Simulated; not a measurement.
# WF2: energy against volume

Aim, for WF2: follow energy and moments against volume.

Computed with an electronic-structure code (DFT PBEsol, scalar-relativistic, plane waves, PAW, unless a step's input says otherwise).

## 1. The system as given

The structure is cubic, space group Fm-3m (No. 225). The conventional cell has a = 5.151 Å, b = 5.151 Å, c = 5.151 Å, α = 90.00°, β = 90.00°, γ = 90.00°. W (site symmetry m-3m) has 8 F at 2.23 Å as nearest neighbours. F (site symmetry -43m) has 4 W at 2.23 Å as nearest neighbours.

Structure file:

```
W F
1.0
     0.00000    2.57565    2.57565
     2.57565    0.00000    2.57565
     2.57565    2.57565    0.00000
W F
1 2
Direct
  0.00000 0.00000 0.00000
  0.25000 0.25000 0.25000
  0.75000 0.75000 0.75000
```

This cell was relaxed beforehand with the same method: volume 11.39 Å³/atom, gap on the mesh none (metal).

This is a hypothetical structure, made by putting the elements on a prototype's sites.

## 2. V/V0 = 1.06, start: large parallel starting moments

The input, input.yaml:

```yaml
crystal:
  lattice:
    - [0.0, 2.6261643228, 2.6261643228]
    - [2.6261643228, 0.0, 2.6261643228]
    - [2.6261643228, 2.6261643228, 0.0]
  atoms:
    - { symbol: W, position: [0.0, 0.0, 0.0], spin: 2.5 }
    - { symbol: F, position: [0.25, 0.25, 0.25] }
    - { symbol: F, position: [0.75, 0.75, 0.75] }
basis:
  ecutwfc: 420
kpoints:
  mp_grid: { grid: [14, 14, 14] }
hamiltonian:
  xc: pbesol
scf:
  occupations: { method: gaussian, width: 0.1 }
  lower_state_search: "off"
output:
  forces: true
  stress: true
  eigenvalues: true
  populations: true
  write_density: true
  write_potential: true
  elf: true
  volumetric_format: npy
magnetization:
  spin_polarized: true
```

Command:

```bash
dft run input.yaml --threads 1 --pin off --max-ram 2560MiB --backend cpu --events-out ev --progress --plain --runs-dir out
```

Output (excerpt; [...] marks lines left out):

```text
Warning: RAYON_NUM_THREADS=1 ignored (pool sized by the plan → 1); use --threads N
[...]
Pseudopotentials: kind: paw
Pseudopotential: W, paw, valence charge 14, recommended cutoff 420 eV (normal), W.paw
Pseudopotential: F, paw, valence charge 7, recommended cutoff 420 eV (normal), F.paw
Functional definition: PBEsol
[...]
Crystal: 3 atoms, lattice volume = 36.224 Å³
Basis set: ecut = 420 eV, 725 PW (Γ), exchange–correlation on 50×50×50 points (8 copies of the dense FFT grid, shifted against one another)
Bands: 20, of which v1, the nominal top of the filled ones, is band 14 counted from 1 (13 counted from 0)
Symmetry: 48 space group operations
Space group: Fm-3m (ITA 225), of the structure as read, at distance tolerance 3.3e-5 Å
Magnetic group: BNS 225.116 (UNI 1618), of the structure as read, at distance tolerance 3.3e-5 Å
k-points: 104 of 2744
[...]
Starting moments: Σ|m| = 2.5 μB on 1 of 3 sites
[...]
SCF iter   1: F=—  HF=-11855.131203 eV  |F-HF|=—  |Δ(HF+E_count)|=         —  Δρ=1.25e-1 (↑9.18e-2 ↓1.25e-1)  dr2=1.26e1  dr2_m=9.54e-1  M=1.286 μB ∫|m|=1.410 μB  β_m=0.30  ethr=3.10e-3  ⟨swp⟩=5.3  Hψ=20309  notcnv=0
[...]
spin=Collinear: Kerker preconditioning applied to the charge; magnetization (m = ρ↑ − ρ↓) channel mixes plain (no charge-response kernel on spin).
[...]
spin-set hold released at iteration 7 (site moments contracting): the magnetisation degrees of freedom join the quasi-Newton model from the next iteration; the mixer history was flushed
[...]
WARN: the starting moments were not kept: the SCF closed with an absolute magnetisation of 2.1e-5 μB, where they sum to 2.5 μB in size (1 site). That is at most 0.1 of that sum. Measured as dr2_m measures the in/out step, that magnetisation stands 1.0e-10 eV from none, at or under the [...]
SCF converged after 42 iterations
Magnetization: -0.0000 μB (14.0000 up, 14.0000 down)
Absolute magnetization: 0.0000 μB (∫|ρ↑−ρ↓|, with the PAW one-centre terms)
Spin contamination: 0.0000 ħ² per cell (⟨S²⟩ above its minimum at these occupations)
Per-site moments (μB) at R_I (Å): [(-1.2271329208809229e-5, 0.938159069948577), (4.615934324462924e-8, 0.9381590699485772), (4.6159343482027104e-8, 0.938159069948577)]
Free energy (F): -11852.624118 eV
[...]
E sigma→0 (E₀):  -11852.617515 eV
Entropy (-TS):   -0.013205 eV (-4.402 meV/atom)
Fermi energy:    14.068394 eV
[...]
--- Forces (eV/Å), atoms counted from 1 ---
  atom   1  W     -0.00000000     0.00000000    -0.00000000
  atom   2  F      0.00000000     0.00000000     0.00000000
  atom   3  F      0.00000000    -0.00000000     0.00000000
[...]
--- Stress (GPa, compression-positive) ---
       -8.049125       0.000000      -0.000000
       -0.000000      -8.049125      -0.000000
        0.000000      -0.000000      -8.049125
  P = ⅓ Tr σ = -8.0491 GPa (-80.491 kbar)
--- Band table (eV; the first three rows and the last of 208) ---
  k-point 0 ↑: bands = ["-61.0083", "-25.2455", "-25.2455", "-25.2455", "-13.8510", "-12.6053", "3.5289", "3.5289", "3.5289", "6.1589", "6.1589", "6.1589", "12.5513", "13.2336", "13.2336", "16.3733", "16.3733", "16.3733", "23.4721", "23.4721"]
[...]
--- Löwdin populations: 3 sites ---
  site symbol       q [e]    m [muB]
     0      W     13.1556    -0.0000
     1      F      7.3838     0.0000
     2      F      7.3838     0.0000
  spilling = 0.002740 (of n_electrons = 28.000000)
```

Wall time 21 s (1 thread of Intel Xeon Platinum 8488C (Sapphire Rapids), shared host); peak memory 0.45 GiB.

Site by site:

```tsv
atom	Löwdin electrons
W1	13.16
F2	7.38
F3	7.38
```

The maps below are laid out on this run's own conventional cell (a, b, c = 5.252, 5.252, 5.252 Å).

Density in a lattice plane of the grid's cell (edges 5.25 and 5.25 Å, at 0.250 of the third edge), which holds F.

Ten even steps from ' ' (0.13 e/Å³) to '@' (11.96 e/Å³):
```
                                                
                                                
          ..::..                  ..::..        
        ::++##++::              ::++##++::      
      ..--##@@##--..          ..--##@@##--..    
        ::++##++::              ::++##++::      
          ..::..                  ..::..        
                                                
                                                
                                                
                                                
                                                
          ..::..                  ..::..        
        ::++##++::              ::++##++::      
      ..--##@@##--..          ..--##@@##--..    
        ::++##++::              ::++##++::      
          ..::..                  ..::..        
                                                
                                                
                                                
```
Columns run along the first of these edges and rows up along the second, over one cell in 24 and 20 even steps from the bottom left corner. Atoms in the plane (fractional): F at (0.25, 0.25), F at (0.75, 0.75), F at (0.25, 0.75), F at (0.75, 0.25).

ELF in the same plane.

Ten even steps from ' ' (0.04) to '@' (0.80):
```
**==::  ..........  ::==**==::  ....::....  ::==
::....::++**##**++::....::....::++**##**++::....
    ::**@@@@@@@@@@**::      ::**@@@@@@@@@@**::  
    ==%%@@@@%%@@@@%%==      ==%%@@@@%%@@@@%%==  
  ..++@@@@##**##@@@@++..  ..++@@@@##**##@@@@++..
    ==%%@@@@%%@@@@%%==      ==%%@@@@%%@@@@%%==  
    ::**@@@@@@@@@@**::      ::**@@@@@@@@@@**::  
::....::++**##**++::....::....::++**##**++::....
**==::  ....::....  ::==**==::  ..........  ::==
%%##--..          ..--##%%##--              --##
**==::  ....::....  ::==**==::  ..........  ::==
::....::++**##**++::....::....::++**##**++::....
    ::**@@@@@@@@@@**::      ::**@@@@@@@@@@**::  
    ==%%@@@@%%@@@@%%==      ==%%@@@@%%@@@@%%==  
  ..++@@@@##**##@@@@++..  ..++@@@@##**##@@@@++..
    ==%%@@@@%%@@@@%%==      ==%%@@@@%%@@@@%%==  
    ::**@@@@@@@@@@**::      ::**@@@@@@@@@@**::  
::....::++**##**++::....::....::++**##**++::....
**==::  ..........  ::==**==::  ....::....  ::==
%%##--              --##%%##--..          ..--##
```
Columns run along the first of these edges and rows up along the second, over one cell in 24 and 20 even steps from the bottom left corner. Atoms in the plane (fractional): F at (0.25, 0.25), F at (0.75, 0.75), F at (0.25, 0.75), F at (0.75, 0.25).

Both are smooth fields of the valence electrons: close to the nuclei they are not physical.

Maxima of ELF outside the ion cores: 0.83 in the shell around F, 0.5 Å from F.

Result: -3950.8725 eV/atom at zero smearing, pressure -8.05 GPa and no gap on the mesh. The moments have vanished. The log warns that the starting moments were lost.

## 3. V/V0 = 1.12, start: large parallel starting moments

input.yaml, as its differences from that of step 2:

```diff
@@ -2,5 +2,5 @@
   lattice:
-    - [0.0, 2.6261643228, 2.6261643228]
-    - [2.6261643228, 0.0, 2.6261643228]
-    - [2.6261643228, 2.6261643228, 0.0]
+    - [0.0, 2.6748080166, 2.6748080166]
+    - [2.6748080166, 0.0, 2.6748080166]
+    - [2.6748080166, 2.6748080166, 0.0]
   atoms:
@@ -23,6 +23,2 @@
   populations: true
-  write_density: true
-  write_potential: true
-  elf: true
-  volumetric_format: npy
 magnetization:
```

Command:

```bash
dft run input.yaml --threads 1 --pin off --max-ram 2560MiB --backend cpu --events-out ev --progress --plain --runs-dir out
```

Output:

```text
Warning: RAYON_NUM_THREADS=1 ignored (pool sized by the plan → 1); use --threads N
Engine: dft, x86_64-unknown-linux-gnu
Pseudopotentials: kind: paw
Pseudopotential: W, paw, valence charge 14, recommended cutoff 420 eV (normal), W.paw
Pseudopotential: F, paw, valence charge 7, recommended cutoff 420 eV (normal), F.paw
Functional definition: PBEsol
  exchange = pbesol_x
  correlation = pbesol_c
Crystal: 3 atoms, lattice volume = 38.274 Å³
Basis set: ecut = 420 eV, 725 PW (Γ), exchange–correlation on 54×54×54 points (8 copies of the dense FFT grid, shifted against one another)
Bands: 20, of which v1, the nominal top of the filled ones, is band 14 counted from 1 (13 counted from 0)
Symmetry: 48 space group operations
Space group: Fm-3m (ITA 225), of the structure as read, at distance tolerance 3.4e-5 Å
Magnetic group: BNS 225.116 (UNI 1618), of the structure as read, at distance tolerance 3.4e-5 Å
k-points: 104 of 2744
Non-local potential: W, projectors of the file, l = 0: 3, l = 1: 2, l = 2: 2, l = 3: 1
Non-local potential: F, projectors of the file, l = 0: 2, l = 1: 2, l = 2: 1
PAW form: soft (Blöchl's): semilocal exchange-correlation on the pseudo side does not see the compensation charge
PAW frozen core: W, regenerated for the run's functional, and the local potential with it (the file was generated under x = pbe(κ = 0.804, μ = 0.2195149727645171), c = pbe(β = 0.06672455060314922))
PAW frozen core: F, regenerated for the run's functional, and the local potential with it (the file was generated under x = pbe(κ = 0.804, μ = 0.2195149727645171), c = pbe(β = 0.06672455060314922))
PAW one-centre angular grid: W, 590 points (default); XC on 64 Gauss nodes
PAW one-centre angular grid: F, 110 points (default); XC on 64 Gauss nodes
Initial density: superposition of atomic densities (chi_scale 0.1, normalization cell, long waves kept (reshape's long-wave potential 0.00 eV rms))
Starting moments: Σ|m| = 2.5 μB on 1 of 3 sites
Initial wavefunctions: pseudopotential atomic-orbital guess
Functional: x = pbesol(κ = 0.804, μ = 0.12345679012345678), c = pbesol(β = 0.046)
SCF iter   1: F=—  HF=-11855.078834 eV  |F-HF|=—  |Δ(HF+E_count)|=         —  Δρ=1.20e-1 (↑9.09e-2 ↓1.20e-1)  dr2=1.31e1  dr2_m=8.48e-1  M=1.454 μB ∫|m|=1.566 μB  β_m=0.30  ethr=3.10e-3  ⟨swp⟩=5.3  Hψ=20110  notcnv=0
preconditioner: auto → Kerker (q_TF=auto, 2.590 Å⁻¹)  [metal: Δε(μ)=0.006 eV  Ē_g=12.881 eV  σ=0.100 eV  W_gap=0.03  n_scr=14 (ndim 8)  ℏωp=26.8 eV  f_vac=0.013  D(μ)=4.31/eV (n_scr^D=58)]
spin=Collinear: Kerker preconditioning applied to the charge; magnetization (m = ρ↑ − ρ↓) channel mixes plain (no charge-response kernel on spin).
SCF iter   2: F=—  HF=-11852.881440 eV  |F-HF|=—  |Δ(HF+E_count)|=    2.20e0  Δρ=5.81e-2 (↑3.62e-2 ↓5.81e-2)  dr2=1.98e0  dr2_m=3.86e-1  M=1.636 μB ∫|m|=1.675 μB  β_m=0.30  ethr=3.10e-3  ⟨swp⟩=2.5  Hψ=9037  notcnv=0  defer=240
SCF iter   3: F=—  HF=-11852.552366 eV  |F-HF|=—  |Δ(HF+E_count)|=   3.29e-1  Δρ=3.32e-2 (↑2.58e-2 ↓3.32e-2)  dr2=3.64e-1  dr2_m=1.93e-1  M=1.745 μB ∫|m|=1.757 μB  β_m=0.30  ethr=3.10e-3  ⟨swp⟩=2.2  Hψ=6930  notcnv=0  defer=211
SCF iter   4: F=—  HF=-11852.498072 eV  |F-HF|=—  |Δ(HF+E_count)|=   5.43e-2  Δρ=2.08e-2 (↑2.08e-2 ↓1.53e-2)  dr2=2.54e-2  dr2_m=1.08e-1  M=1.793 μB ∫|m|=1.799 μB  β_m=0.30  ethr=1.30e-3  ⟨swp⟩=2.4  Hψ=7682  notcnv=0  defer=206
SCF iter   5: F=—  HF=-11852.515787 eV  |F-HF|=—  |Δ(HF+E_count)|=   1.77e-2  Δρ=1.38e-2 (↑1.38e-2 ↓1.14e-2)  dr2=3.72e-3  dr2_m=5.42e-2  M=1.799 μB ∫|m|=1.806 μB  β_m=1.00  ethr=9.08e-5  ⟨swp⟩=2.6  Hψ=6689  notcnv=0  defer=206
SCF iter   6: F=—  HF=-11852.538853 eV  |F-HF|=—  |Δ(HF+E_count)|=   2.31e-2  Δρ=1.98e-3 (↑1.73e-3 ↓1.98e-3)  dr2=6.31e-4  dr2_m=9.43e-4  M=1.869 μB ∫|m|=1.878 μB  β_m=1.00  ethr=1.33e-5  ⟨swp⟩=2.0  Hψ=7347  notcnv=0  defer=206
SCF iter   7: F=—  HF=-11852.541088 eV  |F-HF|=—  |Δ(HF+E_count)|=   2.24e-3  Δρ=1.99e-3 (↑1.82e-3 ↓1.99e-3)  dr2=4.44e-4  dr2_m=8.77e-4  M=1.936 μB ∫|m|=1.945 μB  β_m=1.00  ethr=2.25e-6  ⟨swp⟩=2.4  Hψ=6683  notcnv=0  defer=206
SCF iter   8: F=—  HF=-11852.542471 eV  |F-HF|=—  |Δ(HF+E_count)|=   1.38e-3  Δρ=2.24e-3 (↑2.10e-3 ↓2.24e-3)  dr2=1.16e-3  dr2_m=6.38e-4  M=1.991 μB ∫|m|=1.999 μB  β_m=1.00  ethr=1.58e-6  ⟨swp⟩=2.3  Hψ=5503  notcnv=0  defer=206
SCF iter   9: F=—  HF=-11852.543285 eV  |F-HF|=—  |Δ(HF+E_count)|=   8.14e-4  Δρ=1.64e-3 (↑1.64e-3 ↓1.62e-3)  dr2=7.62e-4  dr2_m=3.99e-4  M=2.034 μB ∫|m|=2.042 μB  β_m=1.00  ethr=1.58e-6  ⟨swp⟩=2.0  Hψ=5705  notcnv=0  defer=205
SCF iter  10: F=—  HF=-11852.543885 eV  |F-HF|=—  |Δ(HF+E_count)|=   6.00e-4  Δρ=1.95e-3 (↑1.89e-3 ↓1.95e-3)  dr2=1.41e-3  dr2_m=2.89e-4  M=2.069 μB ∫|m|=2.077 μB  β_m=1.00  ethr=1.58e-6  ⟨swp⟩=1.5  Hψ=4419  notcnv=0  defer=202
SCF iter  11: F=—  HF=-11852.544332 eV  |F-HF|=—  |Δ(HF+E_count)|=   4.47e-4  Δρ=2.02e-3 (↑1.97e-3 ↓2.02e-3)  dr2=1.67e-3  dr2_m=2.18e-4  M=2.099 μB ∫|m|=2.107 μB  β_m=1.00  ethr=1.58e-6  ⟨swp⟩=1.4  Hψ=4040  notcnv=0  defer=202
SCF iter  12: F=—  HF=-11852.544649 eV  |F-HF|=—  |Δ(HF+E_count)|=   3.17e-4  Δρ=2.06e-3 (↑2.06e-3 ↓2.03e-3)  dr2=1.83e-3  dr2_m=1.71e-4  M=2.124 μB ∫|m|=2.132 μB  β_m=1.00  ethr=1.58e-6  ⟨swp⟩=1.0  Hψ=4133  notcnv=0  defer=201
SCF iter  13: F=—  HF=-11852.544964 eV  |F-HF|=—  |Δ(HF+E_count)|=   3.14e-4  Δρ=2.34e-3 (↑2.34e-3 ↓2.23e-3)  dr2=2.36e-3  dr2_m=1.45e-4  M=2.145 μB ∫|m|=2.153 μB  β_m=0.30  ethr=1.58e-6  ⟨swp⟩=1.0  Hψ=4218  notcnv=0  defer=197
Mixer restart at iter 13: flushing history
spin-set hold released at iteration 13 (site moments contracting): the magnetisation degrees of freedom join the quasi-Newton model from the next iteration; the mixer history was flushed
SCF iter  14: F=—  HF=-11852.544869 eV  |F-HF|=—  |Δ(HF+E_count)|=   9.47e-5  Δρ=1.78e-3 (↑1.78e-3 ↓1.71e-3)  dr2=1.30e-3  dr2_m=1.16e-4  M=2.150 μB ∫|m|=2.158 μB  β_m=0.65  ethr=1.58e-6  ⟨swp⟩=1.7  Hψ=5131  notcnv=0  defer=197
SCF iter  15: F=—  HF=-11852.544974 eV  |F-HF|=—  |Δ(HF+E_count)|=   1.05e-4  Δρ=6.60e-4 (↑5.73e-4 ↓6.60e-4)  dr2=1.75e-4  dr2_m=6.65e-5  M=2.175 μB ∫|m|=2.183 μB  β_m=0.66  ethr=1.58e-6  ⟨swp⟩=2.2  Hψ=5822  notcnv=0  defer=196
SCF iter  16: F=—  HF=-11852.545052 eV  |F-HF|=—  |Δ(HF+E_count)|=   7.72e-5  Δρ=3.65e-4 (↑3.63e-4 ↓3.65e-4)  dr2=1.33e-5  dr2_m=4.34e-5  M=2.190 μB ∫|m|=2.198 μB  β_m=0.76  ethr=6.26e-7  ⟨swp⟩=2.2  Hψ=5802  notcnv=0  defer=195
SCF iter  17: F=—  HF=-11852.545253 eV  |F-HF|=—  |Δ(HF+E_count)|=   2.01e-4  Δρ=1.97e-4 (↑1.97e-4 ↓1.84e-4)  dr2=1.82e-6  dr2_m=1.13e-5  M=2.232 μB ∫|m|=2.240 μB  β_m=0.92  ethr=4.74e-8  ⟨swp⟩=2.3  Hψ=7110  notcnv=0  defer=195
SCF iter  18: F=—  HF=-11852.545304 eV  |F-HF|=—  |Δ(HF+E_count)|=   5.09e-5  Δρ=5.86e-5 (↑5.86e-5 ↓5.11e-5)  dr2=1.16e-6  dr2_m=6.16e-7  M=2.263 μB ∫|m|=2.271 μB  β_m=0.96  ethr=6.51e-9  ⟨swp⟩=3.2  Hψ=8357  notcnv=0  defer=195
SCF iter  19: F=—  HF=-11852.545307 eV  |F-HF|=—  |Δ(HF+E_count)|=   3.17e-6  Δρ=1.17e-5 (↑9.29e-6 ↓1.17e-5)  dr2=1.44e-7  dr2_m=1.02e-8  M=2.271 μB ∫|m|=2.278 μB  β_m=0.98  ethr=4.13e-9  ⟨swp⟩=2.0  Hψ=6940  notcnv=0  defer=195
iter 20 did not close the SCF: its close was put off for a magnetic moment that had not settled (scf_convergence_deferred on its scf_iter line)
SCF iter  20: F=-11852.545307 eV  HF=-11852.545307 eV  |F-HF|=1.07e-8  |Δ(HF+E_count)|=   1.01e-7  Δρ=4.62e-6 (↑3.75e-6 ↓4.62e-6)  dr2=1.38e-8  dr2_m=3.45e-9  M=2.271 μB ∫|m|=2.279 μB  β_m=0.99  ethr=3.57e-10  ⟨swp⟩=8.8  Hψ=17710  notcnv=0
SCF iter  21: F=-11852.545307 eV  HF=-11852.545307 eV  |F-HF|=3.86e-10  |Δ(HF+E_count)|=   3.59e-8  Δρ=7.94e-7 (↑5.97e-7 ↓7.94e-7)  dr2=2.56e-10  dr2_m=8.20e-11  M=2.272 μB ∫|m|=2.280 μB  ethr=4.94e-11  ⟨swp⟩=2.1  Hψ=13200  notcnv=0
SCF 1 converged in 21 iterations: F = -11852.545307 eV  dr2 = 2.56e-10
SCF converged after 21 iterations
Magnetization: 2.2725 μB (15.1362 up, 12.8638 down)
Absolute magnetization: 2.2810 μB (∫|ρ↑−ρ↓|, with the PAW one-centre terms)
Spin contamination: 0.0092 ħ² per cell (⟨S²⟩ above its minimum at these occupations)
Per-site moments (μB) at R_I (Å): [(1.3580910300292748, 0.9555363232065208), (0.040018385236265705, 0.9555363232065208), (0.04001838523626582, 0.9555363232065208)]
Free energy (F): -11852.545307 eV
Harris-Foulkes:  -11852.545307 eV  (|F-HF|=3.86e-10)
Internal energy: -11852.528717 eV  (E = F + TS)
E sigma→0 (E₀):  -11852.537012 eV
Entropy (-TS):   -0.016590 eV (-5.530 meV/atom)
Fermi energy:    13.144889 eV
--- Per-component energies (eV) ---
  E_band       = -234.625960
  E_kinetic    = 861.164243
  E_local      = -1936.013755  (includes V_loc(G=0)·N_el)
  E_nonlocal   = 154.191703
  E_hartree    = 690.939814
  E_xc         = -418.147320
  E_vxc        = -435.989531  (∫ρ·V_xc dr)
  E_paw        = -8824.013967  (= ΣΔE_a)
  E_vpaw       = -259.862486  (= ΣTr[D̂ρ^β])
  E_aug_tail   = 0.003938  (compensation charges beyond the density's cutoff)
  E_ewald      = -2380.960049
  E_core_change = 0.306677  (= ΣΔE_core)
  E_smearing   = -0.016590  (= −TS)
  E_closure    = -0.000000  (closes the sum)
  Σ components = -11852.545307   (vs F -11852.545307, Δ=0.00e0)
--- Forces (eV/Å), atoms counted from 1 ---
  atom   1  W     -0.00000000     0.00000000     0.00000000
  atom   2  F      0.00000000     0.00000000    -0.00000000
  atom   3  F     -0.00000000    -0.00000000    -0.00000000
  max |Σ_I F_I| component: 6.94e-18 eV/Å
--- Stress (GPa, compression-positive) ---
       -4.239678      -0.000000      -0.000000
       -0.000000      -4.239678       0.000000
        0.000000       0.000000      -4.239678
  P = ⅓ Tr σ = -4.2397 GPa (-42.397 kbar)
--- Band table (eV; the first three rows and the last of 208) ---
  k-point 0 ↑: bands = ["-62.5053", "-26.8701", "-26.8701", "-26.8701", "-14.2394", "-13.1047", "3.0234", "3.0234", "3.0234", "5.6011", "5.6011", "5.6011", "11.0184", "11.4770", "11.4770", "14.6059", "14.6059", "14.6059", "21.8242", "21.8242"]
  k-point 1 ↑: bands = ["-62.5052", "-26.8750", "-26.8707", "-26.8707", "-14.2157", "-13.1210", "3.0538", "3.0538", "3.0866", "5.4850", "5.5623", "5.5623", "11.2108", "11.5043", "11.5043", "14.5143", "14.5770", "14.5770", "21.4126", "21.9368"]
  k-point 2 ↑: bands = ["-62.5049", "-26.8887", "-26.8723", "-26.8723", "-14.1485", "-13.1665", "3.1407", "3.1407", "3.2641", "5.1939", "5.4570", "5.4570", "11.5753", "11.5753", "11.7157", "14.2770", "14.4976", "14.4976", "20.5389", "22.2622"]
  k-point 103 ↓: bands = ["-61.6386", "-25.7902", "-25.7717", "-25.7394", "-13.4953", "-13.4847", "2.9824", "3.4230", "4.4889", "4.8043", "5.4625", "5.9000", "12.8756", "13.7218", "13.8555", "14.1460", "14.9960", "18.6656", "20.6774", "21.0950"]
--- Löwdin populations: 3 sites ---
  site symbol       q [e]    m [muB]
     0      W     13.0423     2.1984
     1      F      7.4313     0.0259
     2      F      7.4313     0.0259
  spilling = 0.003395 (of n_electrons = 28.000000)
```

Run time: 11 s. Hardware: 1 thread of Intel Xeon Platinum 8488C (Sapphire Rapids), shared host; peak memory 0.46 GiB.

Read-out: -3950.8457 eV/atom at zero smearing, pressure -4.24 GPa and no gap on the mesh. Site moments in spheres: W +1.36 μB; cell moment 2.27 μB.

(Part 1 of 2 ends here.)
